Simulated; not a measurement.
# CrF: a trial structure relaxed, part 2 of 2

Aim: relax CrF from this start, CuAu (L1_0) type (P4/mmm, No. 123), and see where it ends.

DFT PBE, scalar-relativistic, plane waves, PAW. The steps go on from the part before.

### Step 4. Relaxing cell and atoms

File input.yaml:

```yaml
crystal:
  lattice:
    - [3.0153192575, 0.0, 0.0]
    - [0.0, 3.0153192575, 0.0]
    - [0.0, 0.0, 3.0153192575]
  atoms:
    - { symbol: Cr, position: [0.5, 0.5, 0.5], spin: 4.53 }
    - { symbol: F, position: [0.0, 0.0, 0.0], spin: 0.17 }
basis:
  ecutwfc: 420
kpoints:
  mp_grid: { grid: [18, 18, 18] }
hamiltonian:
  xc: pbe
scf:
  occupations: { method: gaussian, width: 0.1 }
output:
  forces: true
  stress: true
  eigenvalues: true
  populations: true
magnetization:
  spin_polarized: true
relax:
  adjacent_minimum: "off"
  f_tol: 0.01
  max_steps: 80
  cell: { stress_tol: 0.05 }
```

The run is started by

```bash
$ dft run input.yaml --threads 1 --pin off --max-ram 2560MiB --backend cpu --events-out ev --progress --plain --runs-dir out
```

Output, shortened:

```text
Warning: RAYON_NUM_THREADS=1 ignored (pool sized by the plan → 1); use --threads N
[...]
Pseudopotentials: kind: paw
Pseudopotential: Cr, paw, valence charge 14, recommended cutoff 420 eV (normal), Cr.paw
Pseudopotential: F, paw, valence charge 7, recommended cutoff 420 eV (normal), F.paw
Functional definition: PBE
[...]
Crystal: 2 atoms, lattice volume = 27.416 Å³
Basis set: ecut = 420 eV, 515 PW (Γ), exchange–correlation on 48×48×48 points (8 copies of the dense FFT grid, shifted against one another)
Bands: 17, of which v1, the nominal top of the filled ones, is band 11 counted from 1 (10 counted from 0)
Symmetry: 48 space group operations
Space group: Pm-3m (ITA 221), of the structure as read, at distance tolerance 3.0e-5 Å
Magnetic group: BNS 221.92 (UNI 1594), of the structure as read, at distance tolerance 3.0e-5 Å
k-points: 220 of 5832
[...]
Starting moments: Σ|m| = 4.7 μB on 2 of 2 sites
[...]
--- Band table (eV; the first three rows and the last of 440) ---
  k-point 0 ↑: bands = ["-62.1866", "-33.5813", "-33.5813", "-33.5813", "-14.6275", "4.4426", "4.4426", "4.4426", "6.6964", "7.6853", "7.6853", "9.8585", "9.8585", "9.8585", "22.6135", "22.6135", "23.2337"]
[...]
--- Relaxed structure (2 steps of the walk, 2 accepted, 1 SCFs on fresh bases) ---
  F+E_penalty+E_count = -4184.40806285 eV   max|allowed force component| = 1.709e-30 eV/Å   (the final SCF, on the basis selected at the relaxed cell)
  cell:  # Å, volume = 27.4948 Å³
    - [3.0182151941210322, -3.209883240645393e-35, 3.209883240645393e-35]
    - [-3.209883240645393e-35, 3.0182151941210322, 8.024708101613482e-36]
    - [4.012354050806741e-35, 8.024708101613482e-36, 3.0182151941210322]
  atoms:
    - { symbol: Cr, position: [0.5, 0.5, 0.5] }
    - { symbol: F, position: [-7.796815198911239e-39, 8.316602878838654e-38, -4.7127297266858175e-89] }
--- Löwdin populations: 2 sites ---
  site symbol       q [e]    m [muB]
     0     Cr     13.3134     4.7587
     1      F      7.6055     0.1236
  spilling = 0.003860 (of n_electrons = 21.000000)
```

Wall time 47 s (1 thread of Arm Neoverse V1, shared host); peak memory 0.45 GiB.

The steps of the relaxation:

```
step  E - E(step 1) (eV/cell)  largest force component (eV/Å)  pressure (GPa)  volume (Å³)
   1                   0.0000                          0.0000            0.19        27.42
   2                   0.0002                          0.0000           -0.03        27.49
   3                   0.0000                          0.0000           -0.01        27.49
```

Step 1 is the start. Step 3 repeats the geometry before it on a plane-wave basis chosen anew for that cell, so its energy need not be comparable with the rows above.

|  | before | after | change |
| --- | --- | --- | --- |
| a (Å) | 3.015 | 3.018 | +0.1 % |
| b (Å) | 3.015 | 3.018 | +0.1 % |
| c (Å) | 3.015 | 3.018 | +0.1 % |
| volume (Å³/atom) | 13.71 | 13.75 | +0.3 % |
| shortest distance (Å) | 2.611 | 2.614 | +0.1 % |
| space group (0.01 Å) | Pm-3m | Pm-3m | same |

The run keeps the 48 symmetry operations of the start, so it could not have lowered the symmetry.

Per atom:

```
atom  moment in the atom's sphere (μB)  Löwdin electrons
 Cr1                              4.11             13.31
  F2                              0.15              7.61
```

### Step 5. Changing settings: occupations.method fermi_dirac, occupations.width 0.2, dr2_threshold 1.0e-06

File input.yaml:

```yaml
crystal:
  lattice:
    - [3.0182151941, 0.0, 0.0]
    - [0.0, 3.0182151941, 0.0]
    - [0.0, 0.0, 3.0182151941]
  atoms:
    - { symbol: Cr, position: [0.5, 0.5, 0.5], spin: 4.53 }
    - { symbol: F, position: [0.0, 0.0, 0.0], spin: 0.17 }
basis:
  ecutwfc: 420
kpoints:
  mp_grid: { grid: [18, 18, 18] }
hamiltonian:
  xc: pbe
scf:
  occupations: { method: fermi_dirac, width: 0.2 }
  convergence: { dr2_threshold: 1.0e-06 }
output:
  forces: true
  eigenvalues: true
  stress: true
magnetization:
  spin_polarized: true
```

The run is started by

```bash
$ dft run input.yaml --threads 1 --pin off --max-ram 2560MiB --backend cpu --events-out ev --progress --plain --runs-dir out
```

Output, shortened:

```text
Warning: scf.convergence.dr2_threshold = 1e-6 eV is looser than this run's default, which is 1e-7 eV or tighter. The error in the forces grows as the threshold's square root, so leave the key out unless less accurate forces are enough
Warning: output.stress: scf.convergence.dr2_threshold = 1e-6 eV is looser than the 2e-10 eV advised for a printed stress (1e-10 eV for each atom of the cell: 2). What an SCF threshold leaves in a stress goes as its square root, and in the free energy as the threshold itself, and one [...]
Warning: RAYON_NUM_THREADS=1 ignored (pool sized by the plan → 1); use --threads N
[...]
[... 4 set-up lines as earlier in the session ...]
[...]
Crystal: 2 atoms, lattice volume = 27.495 Å³
Basis set: ecut = 420 eV, 515 PW (Γ), exchange–correlation on 48×48×48 points (8 copies of the dense FFT grid, shifted against one another)
Bands: 17, of which v1, the nominal top of the filled ones, is band 11 counted from 1 (10 counted from 0)
[...]
SCF iter  10: F=-4184.478195 eV  HF=-4184.478195 eV  |F-HF|=4.60e-9  |Δ(HF+E_count)|=  6.69e-10  Δρ=2.14e-6 (↑2.14e-6 ↓2.05e-6)  dr2=4.88e-9  dr2_m=2.73e-11  M=4.886 μB ∫|m|=4.886 μB  ethr=1.35e-10  ⟨swp⟩=1.3  Hψ=22425  notcnv=0
[...]
SCF converged after 10 iterations
Magnetization: 4.8860 μB (12.9430 up, 8.0570 down)
Absolute magnetization: 4.8861 μB (∫|ρ↑−ρ↓|, with the PAW one-centre terms)
Spin contamination: 0.0052 ħ² per cell (⟨S²⟩ above its minimum at these occupations)
Per-site moments (μB) at R_I (Å): [(4.095270600241239, 1.078213550773747), (0.15070683163978116, 1.078213550773747)]
Free energy (F): -4184.478195 eV
[...]
E sigma→0 (E₀):  -4184.403272 eV
Entropy (-TS):   -0.149845 eV (-74.922 meV/atom)
Fermi energy:    10.259942 eV
[...]
--- Forces (eV/Å), atoms counted from 1 ---
  atom   1  Cr     0.00000000    -0.00000000     0.00000000
  atom   2  F     -0.00000000    -0.00000000     0.00000000
[...]
--- Stress (GPa, compression-positive) ---
        0.630582      -0.000000       0.000000
       -0.000000       0.630582       0.000000
        0.000000       0.000000       0.630582
  P = ⅓ Tr σ = 0.6306 GPa (6.306 kbar)
--- Band table (eV; the first three rows and the last of 440) ---
  k-point 0 ↑: bands = ["-62.2473", "-33.6387", "-33.6387", "-33.6387", "-14.6163", "4.4535", "4.4535", "4.4535", "6.6956", "7.6321", "7.6321", "9.8280", "9.8280", "9.8280", "22.5930", "22.5930", "23.2339"]
[...]
```

It took 17 s on 1 thread of Arm Neoverse V1, shared host; peak memory 0.43 GiB.

| run | ending | energy change | pressure (GPa) | gap (eV) | abs. moment (μB) | force (eV/Å) | cycles | time |
| --- | --- | --- | --- | --- | --- | --- | --- | --- |
| step 4 | converged | 0 | 0.0 | 0.00 | 4.91 | 0.00 | - | 47 s |
| variant | converged | +1.5 meV/atom (σ→0) | 0.6 | 0.00 | 4.89 | 0.00 | 10 | 17 s |

Changing the smearing and convergence setting moves the energy by +1.5 meV/atom (σ→0 values), and the pressure goes from 0.0 to 0.6 GPa.

### Step 6. Results

This closing draws on all 2 parts. Changes of volume or cell count from the first structure of part 1.

Formation energies count from the elements, computed with the same settings in runs not shown here.

```
                          quantity                                                                      value
                              cell  a = 3.018 Å, b = 3.018 Å, c = 3.018 Å, α = 90.00°, β = 90.00°, γ = 90.00°
                       space group                                                            Pm-3m (No. 221)
                            volume                                                              13.75 Å³/atom
                   gap on the mesh                                                               none (metal)
formation energy from the elements                                                             -0.532 eV/atom
                    largest moment                                                                    4.11 μB
```

**Reading.** The structure ended in another space group than at the start: P4/mmm to Pm-3m. With -0.53 eV/atom it lies under the elements, which doesn't yet make it stable against other compounds of them.
